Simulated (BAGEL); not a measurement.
**RI-MP2/cc-pVDZ (density fitting with qzvpp-jkfit) run of CH4AlClF− (SMILES [F][AlH2-][CH2]Cl)**

What is the energy change on altering one bond length of CH4AlClF− at RI-MP2/cc-pVDZ (density fitting with qzvpp-jkfit)? 

The calculation is run with BAGEL 1.2.2.

1 further run of the same task is left out (it didn't finish).

**1. The system as given**

The species is CH4AlClF− (8 atoms), meant as a singlet with charge -1. SMILES: `[F][AlH2-][CH2]Cl`. The shape comes from GFN2-xTB, which is rough for such elements, and wasn't checked as a minimum. This is one conformer, not always the lowest.

Bond lengths: F1–Al2 1.692 Å, Al2–C3 2.071 Å, C3–Cl4 1.796 Å, Al2–H5 1.588 Å, Al2–H6 1.588 Å, C3–H7 1.098 Å, C3–H8 1.097 Å. Some angles: F1–Al2–C3 109.0°, Al2–C3–Cl4 89.7°, F1–Al2–H5 109.7°, F1–Al2–H6 109.9°, C3–Al2–H5 107.1°, C3–Al2–H6 106.7°, Al2–C3–H7 123.0°, Al2–C3–H8 123.5°, Cl4–C3–H7 104.3°, Cl4–C3–H8 104.4°.

**2. A single-point energy at RI-MP2/cc-pVDZ (density fitting with qzvpp-jkfit)**

File calc.json:

```json
{ "bagel": [

{
  "title": "molecule",
  "basis": "cc-pvdz.json",
  "df_basis": "qzvpp-jkfit",
  "angstrom": true,
  "geometry": [
    { "atom": "F", "xyz": [   -1.976710,    1.180010,    0.359690 ] },
    { "atom": "Al", "xyz": [   -0.374850,    0.929730,   -0.124560 ] },
    { "atom": "C", "xyz": [    0.138480,   -1.043290,    0.241570 ] },
    { "atom": "Cl", "xyz": [    1.769130,   -0.735300,   -0.444090 ] },
    { "atom": "H", "xyz": [   -0.247280,    1.162630,   -1.690420 ] },
    { "atom": "H", "xyz": [    0.601360,    1.826090,    0.751000 ] },
    { "atom": "H", "xyz": [    0.337060,   -1.431750,    1.249570 ] },
    { "atom": "H", "xyz": [   -0.247190,   -1.888130,   -0.342760 ] }
  ]
},
{
  "title": "hf",
  "charge": -1
},
{
  "title": "mp2",
  "charge": -1,
  "ncore": 12
}

]}
```

The basis set cc-pVDZ is read from a file made from the Basis Set Exchange's data (not shown).

The run is started by

```console
$ BAGEL_NUM_THREADS=1 BAGEL calc.json > calc.out
```

The log of the run:

```text
* using 1 threads per process

  ===============================================================
  ===============================================================

  *** Geometry ***

  { "atom" : "F", "xyz" : [     -3.735441,      2.229896,      0.679716 ] },
  { "atom" : "Al", "xyz" : [     -0.708364,      1.756935,     -0.235384 ] },
  { "atom" : "C", "xyz" : [      0.261689,     -1.971532,      0.456501 ] },
  { "atom" : "Cl", "xyz" : [      3.343171,     -1.389516,     -0.839208 ] },
  { "atom" : "H", "xyz" : [     -0.467291,      2.197052,     -3.194431 ] },
  { "atom" : "H", "xyz" : [      1.136406,      3.450810,      1.419184 ] },
  { "atom" : "H", "xyz" : [      0.636951,     -2.705615,      2.361345 ] },
  { "atom" : "H", "xyz" : [     -0.467121,     -3.568049,     -0.647723 ] },

  Number of auxiliary basis functions:      480

  Since a DF basis is specified, we compute 2- and 3-index integrals:
    o Being stored without compression. Storage requirement is 0.027 GB

  Number of basis functions:       84
  Number of electrons      :       49

    * METHOD: MOLECULE                             0.19

  *** RHF ***

  === Nuclear Repulsion ===
   199.9627353612

      * DIIS with orbital gradients will be used.

  === RHF iteration (cc-pvdz.json) ===
      0       -840.96079083          0.01369516           0.06
      1       -841.09218580          0.00802597           0.06
      2       -841.14831910          0.00123789           0.06
      3       -841.14972510          0.00032890           0.06
      4       -841.14980440          0.00007742           0.06
      5       -841.14981044          0.00002553           0.06
      6       -841.14981127          0.00000870           0.06
      7       -841.14981142          0.00000253           0.06
      8       -841.14981143          0.00000087           0.06
      9       -841.14981144          0.00000042           0.06
     10       -841.14981144          0.00000015           0.06
     11       -841.14981144          0.00000004           0.06
     12       -841.14981144          0.00000002           0.06
     13       -841.14981144          0.00000001           0.06
    * SCF iteration converged.

    * Permanent dipole moment:
           (   -0.553360,     1.423607,    -0.196643) a.u.

    * METHOD: HF                                   0.94

  *** RHF ***

  === Nuclear Repulsion ===
   199.9627353612

      * DIIS with orbital gradients will be used.

  === RHF iteration (cc-pvdz.json) ===
      0       -841.14981144          0.00000000           0.05
    * SCF iteration converged.

    * Permanent dipole moment:
           (   -0.553359,     1.423607,    -0.196643) a.u.

  === DF-MP2 calculation ===

    * freezing 12 orbitals
    * 3-index integral transformation done
    * assembly done

      MP2 correlation energy:   -0.5510353851      0.03

      MP2 total energy:       -841.7008468209

    * METHOD: MP2                                  0.15

  ===============================================================
```

Wall time 1.4 s (1 thread of Arm Neoverse V2, shared host); peak memory 0.12 GiB.

**3. The distorted shape, same level**

File input.json:

```json
{ "bagel" : [

{
  "title" : "molecule",
  "basis" : "cc-pvdz.json",
  "df_basis" : "qzvpp-jkfit",
  "angstrom" : true,
  "geometry" : [
    { "atom" : "F", "xyz" : [   -2.465889,    1.087616,    0.565381 ] },
    { "atom" : "Al", "xyz" : [   -0.864029,    0.837336,    0.081131 ] },
    { "atom" : "C", "xyz" : [   -0.350699,   -1.135684,    0.447261 ] },
    { "atom" : "Cl", "xyz" : [    1.769130,   -0.735300,   -0.444090 ] },
    { "atom" : "H", "xyz" : [   -0.736459,    1.070236,   -1.484729 ] },
    { "atom" : "H", "xyz" : [    0.112181,    1.733696,    0.956691 ] },
    { "atom" : "H", "xyz" : [   -0.152119,   -1.524144,    1.455261 ] },
    { "atom" : "H", "xyz" : [   -0.736369,   -1.980524,   -0.137069 ] }
  ]
},
{
  "title" : "hf",
  "charge" : -1
},
{
  "title" : "mp2",
  "charge" : -1,
  "ncore" : 12
}

]}
```

The basis set cc-pVDZ is read from a file made from the Basis Set Exchange's data (not shown).

The run is started by

```console
$ BAGEL_NUM_THREADS=1 BAGEL input.json > input.out
```

The log of the run:

```text
* using 1 threads per process

  ===============================================================
  ===============================================================

  *** Geometry ***

  { "atom" : "F", "xyz" : [     -4.659855,      2.055296,      1.068415 ] },
  { "atom" : "Al", "xyz" : [     -1.632778,      1.582336,      0.153315 ] },
  { "atom" : "C", "xyz" : [     -0.662725,     -2.146132,      0.845201 ] },
  { "atom" : "Cl", "xyz" : [      3.343171,     -1.389516,     -0.839208 ] },
  { "atom" : "H", "xyz" : [     -1.391706,      2.022453,     -2.805731 ] },
  { "atom" : "H", "xyz" : [      0.211991,      3.276211,      1.807884 ] },
  { "atom" : "H", "xyz" : [     -0.287463,     -2.880215,      2.750045 ] },
  { "atom" : "H", "xyz" : [     -1.391536,     -3.742648,     -0.259023 ] },

  Number of auxiliary basis functions:      480

  Since a DF basis is specified, we compute 2- and 3-index integrals:
    o Being stored without compression. Storage requirement is 0.027 GB

  Number of basis functions:       84
  Number of electrons      :       49

    * METHOD: MOLECULE                             0.19

  *** RHF ***

  === Nuclear Repulsion ===
   184.3209221100

      * DIIS with orbital gradients will be used.

  === RHF iteration (cc-pvdz.json) ===
      0       -840.95056747          0.01281291           0.06
      1       -841.07680100          0.00770690           0.06
      2       -841.13041015          0.00119313           0.06
      3       -841.13179431          0.00026500           0.06
      4       -841.13187387          0.00006728           0.06
      5       -841.13188054          0.00002625           0.06
      6       -841.13188195          0.00001076           0.06
      7       -841.13188220          0.00000462           0.06
      8       -841.13188225          0.00000188           0.06
      9       -841.13188225          0.00000078           0.06
     10       -841.13188226          0.00000027           0.06
     11       -841.13188226          0.00000009           0.06
     12       -841.13188226          0.00000004           0.06
     13       -841.13188226          0.00000001           0.06
     14       -841.13188226          0.00000001           0.06
    * SCF iteration converged.

    * Permanent dipole moment:
           (    0.339295,     1.508500,    -0.548474) a.u.

    * METHOD: HF                                   1.01

  *** RHF ***

  === Nuclear Repulsion ===
   184.3209221100

      * DIIS with orbital gradients will be used.

  === RHF iteration (cc-pvdz.json) ===
      0       -841.13188226          0.00000000           0.06
    * SCF iteration converged.

    * Permanent dipole moment:
           (    0.339295,     1.508501,    -0.548474) a.u.

  === DF-MP2 calculation ===

    * freezing 12 orbitals
    * 3-index integral transformation done
    * assembly done

      MP2 correlation energy:   -0.5396614096      0.03

      MP2 total energy:       -841.6715436649

    * METHOD: MP2                                  0.15

  ===============================================================
```

Wall time 1.5 s (1 thread of Arm Neoverse V2, shared host); peak memory 0.12 GiB.

**4. Summary of results**

Level: RI-MP2/cc-pVDZ (density fitting with qzvpp-jkfit), 12 core orbitals frozen.

| quantity | value |
| --- | --- |
| first shape: total energy | -841.70085 Eh |
| first shape: correlation energy (12 core orbitals frozen) | -551.0 mEh |
| distorted shape: total energy | -841.67154 Eh |
| distorted shape: correlation energy (12 core orbitals frozen) | -539.7 mEh |
| energy change with the C3–Cl4 bond stretched from 1.796 to 2.334 Å | 0.797 eV |

**Reading.** With the C3–Cl4 bond stretched from 1.796 to 2.334 Å the energy rises by 0.80 eV (18.4 kcal/mol). The first shape isn't relaxed at this level, so the change isn't measured from a minimum.
